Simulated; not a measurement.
# Cu3Sn: tests of the settings

This session on Cu3Sn sets out to sweep the occupation rule and width.

Computed with an electronic-structure code (DFT PBE, scalar-relativistic, plane waves, PAW, unless a step's input says otherwise).

2 further runs of the same task are left out: 1 for a known fault of the program, 1 set aside as unsound or not needed. Runs told in other sessions of the task aren't counted.

### 1 The system as given

Symmetry: Pmmn, No. 59, orthorhombic system. Conventional cell: a = 4.320 Å, b = 5.490 Å, c = 4.740 Å, α = 90.00°, β = 90.00°, γ = 90.00°. Around Cu (site symmetry mm2) lie 8 Cu at 2.68 to 2.74 Å and 4 Sn at 2.68 to 2.75 Å. Cu (site symmetry m) has 8 Cu at 2.68 to 2.75 Å and 4 Sn at 2.68 to 2.74 Å in its first shell of neighbours. Around Sn (site symmetry mm2) lie 12 Cu at 2.68 to 2.75 Å.

Structure file:

```
CELL_PARAMETERS angstrom
4.32000 0.00000 0.00000
0.00000 5.49000 0.00000
0.00000 0.00000 4.74000
ATOMIC_POSITIONS crystal
Cu 0.50000 0.00000 0.33300
Cu 0.00000 0.50000 0.66700
Cu 0.00000 0.25000 0.16700
Cu 0.00000 0.75000 0.16700
Cu 0.50000 0.75000 0.83300
Cu 0.50000 0.25000 0.83300
Sn 0.00000 0.00000 0.66700
Sn 0.50000 0.50000 0.33300
```

The structure comes from the Crystallography Open Database; it is used as listed.

### 2 The base run, which the others are set against

File input.yaml:

```yaml
crystal:
  lattice:
    - [4.32, 0.0, 0.0]
    - [0.0, 5.49, 0.0]
    - [0.0, 0.0, 4.74]
  atoms:
    - { symbol: Cu, position: [0.5, 0.0, 0.333] }
    - { symbol: Cu, position: [0.0, 0.5, 0.667] }
    - { symbol: Cu, position: [0.0, 0.25, 0.167] }
    - { symbol: Cu, position: [0.0, 0.75, 0.167] }
    - { symbol: Cu, position: [0.5, 0.75, 0.833] }
    - { symbol: Cu, position: [0.5, 0.25, 0.833] }
    - { symbol: Sn, position: [0.0, 0.0, 0.667] }
    - { symbol: Sn, position: [0.5, 0.5, 0.333] }
basis:
  ecutwfc: 420
kpoints:
  mp_grid: { grid: [8, 8, 8] }
hamiltonian:
  xc: pbe
scf:
  occupations: { method: gaussian, width: 0.1 }
output:
  forces: true
  stress: true
  eigenvalues: true
  populations: true
```

Its results, from an earlier run: -6474.9017 eV/atom at zero smearing, pressure 4.55 GPa, largest force 0.536 eV/Å, no gap on the mesh, in 8 SCF cycles and 2.1 min.

### 3 Occupation rule and width: Gaussian 0.01 eV

File input.yaml:

```yaml
crystal:
  lattice:
    - [4.32, 0.0, 0.0]
    - [0.0, 5.49, 0.0]
    - [0.0, 0.0, 4.74]
  atoms:
    - { symbol: Cu, position: [0.5, 0.0, 0.333] }
    - { symbol: Cu, position: [0.0, 0.5, 0.667] }
    - { symbol: Cu, position: [0.0, 0.25, 0.167] }
    - { symbol: Cu, position: [0.0, 0.75, 0.167] }
    - { symbol: Cu, position: [0.5, 0.75, 0.833] }
    - { symbol: Cu, position: [0.5, 0.25, 0.833] }
    - { symbol: Sn, position: [0.0, 0.0, 0.667] }
    - { symbol: Sn, position: [0.5, 0.5, 0.333] }
basis:
  ecutwfc: 420
kpoints:
  mp_grid: { grid: [8, 8, 8] }
hamiltonian:
  xc: pbe
scf:
  occupations: { method: gaussian, width: 0.01 }
output:
  forces: true
  stress: true
  eigenvalues: true
```

On the command line:

```console
> dft run input.yaml --threads 2 --pin off --max-ram 5120MiB --backend cpu --events-out ev --progress --plain --runs-dir out
```

### 4 Occupation rule and width set to Gaussian 0.02 eV

input.yaml: that of step 3 with these lines changed.

```diff
@@ -21,3 +21,3 @@
 scf:
-  occupations: { method: gaussian, width: 0.01 }
+  occupations: { method: gaussian, width: 0.02 }
 output:
```

### 5 Occupation rule and width: Gaussian 0.05 eV

input.yaml: that of step 4 with these lines changed.

```diff
@@ -21,3 +21,3 @@
 scf:
-  occupations: { method: gaussian, width: 0.02 }
+  occupations: { method: gaussian, width: 0.05 }
 output:
```

### 6 Occupation rule and width set to Gaussian 0.2 eV

input.yaml: that of step 5 with these lines changed.

```diff
@@ -21,3 +21,3 @@
 scf:
-  occupations: { method: gaussian, width: 0.05 }
+  occupations: { method: gaussian, width: 0.2 }
 output:
```

### 7 Occupation rule and width: Fermi–Dirac 0.05 eV

input.yaml: that of step 6 with these lines changed.

```diff
@@ -21,3 +21,3 @@
 scf:
-  occupations: { method: gaussian, width: 0.2 }
+  occupations: { method: fermi_dirac, width: 0.05 }
 output:
```

### 8 Occupation rule and width set to Fermi–Dirac 0.2 eV

input.yaml: that of step 7 with these lines changed.

```diff
@@ -21,3 +21,3 @@
 scf:
-  occupations: { method: fermi_dirac, width: 0.05 }
+  occupations: { method: fermi_dirac, width: 0.2 }
 output:
```

### 9 Occupation rule and width: Methfessel–Paxton 0.02 eV

input.yaml: that of step 8 with these lines changed.

```diff
@@ -21,3 +21,3 @@
 scf:
-  occupations: { method: fermi_dirac, width: 0.2 }
+  occupations: { method: methfessel_paxton, width: 0.02 }
 output:
```

### 10 Occupation rule and width set to Methfessel–Paxton 0.05 eV

input.yaml: that of step 9 with these lines changed.

```diff
@@ -21,3 +21,3 @@
 scf:
-  occupations: { method: methfessel_paxton, width: 0.02 }
+  occupations: { method: methfessel_paxton, width: 0.05 }
 output:
```

### 11 Occupation rule and width: cold 0.01 eV

input.yaml: that of step 10 with these lines changed.

```diff
@@ -21,3 +21,3 @@
 scf:
-  occupations: { method: methfessel_paxton, width: 0.05 }
+  occupations: { method: cold, width: 0.01 }
 output:
```

### 12 Occupation rule and width set to cold 0.02 eV

input.yaml: that of step 11 with these lines changed.

```diff
@@ -21,3 +21,3 @@
 scf:
-  occupations: { method: cold, width: 0.01 }
+  occupations: { method: cold, width: 0.02 }
 output:
```

### 13 Occupation rule and width: cold 0.05 eV

input.yaml: that of step 12 with these lines changed.

```diff
@@ -21,3 +21,3 @@
 scf:
-  occupations: { method: cold, width: 0.02 }
+  occupations: { method: cold, width: 0.05 }
 output:
```

### 14 Occupation rule and width: tetrahedron

input.yaml: that of step 13 with these lines changed.

```diff
@@ -21,3 +21,3 @@
 scf:
-  occupations: { method: cold, width: 0.05 }
+  occupations: { method: tetrahedron }
 output:
```

(Steps that only read results are left out.)

What results come out of these runs, taken together? Wanted: largest energy shift, occupation rule and width.

**Answer**, as computed:

| quantity | value |
| --- | --- |
| largest energy shift, occupation rule and width | -0.69 meV/atom at Fermi–Dirac 0.2 |

**Reading.** The free energy moves by up to 17.3 meV/atom (Fermi–Dirac 0.2), the energy extrapolated to zero width by up to 0.69. For the widths that shift F most, the extrapolation takes out most of the shift. In a metal, forces and stress under tetrahedra need not match the slope of their energy. The listed cell is far from this method's equilibrium (4.6 GPa, forces up to 0.54 eV/Å), so its values are not those of the relaxed crystal.

Run times: 13 of the runs behind this (PBE single point; inputs of 8 atoms) took 71 s to 1.7 min of wall time each (median 87 s), on 2 threads of Arm Neoverse N1 or Intel Xeon at 2.5 GHz (Skylake/Cascade Lake). The hosts were shared, so the times are rough. The program was a development build.
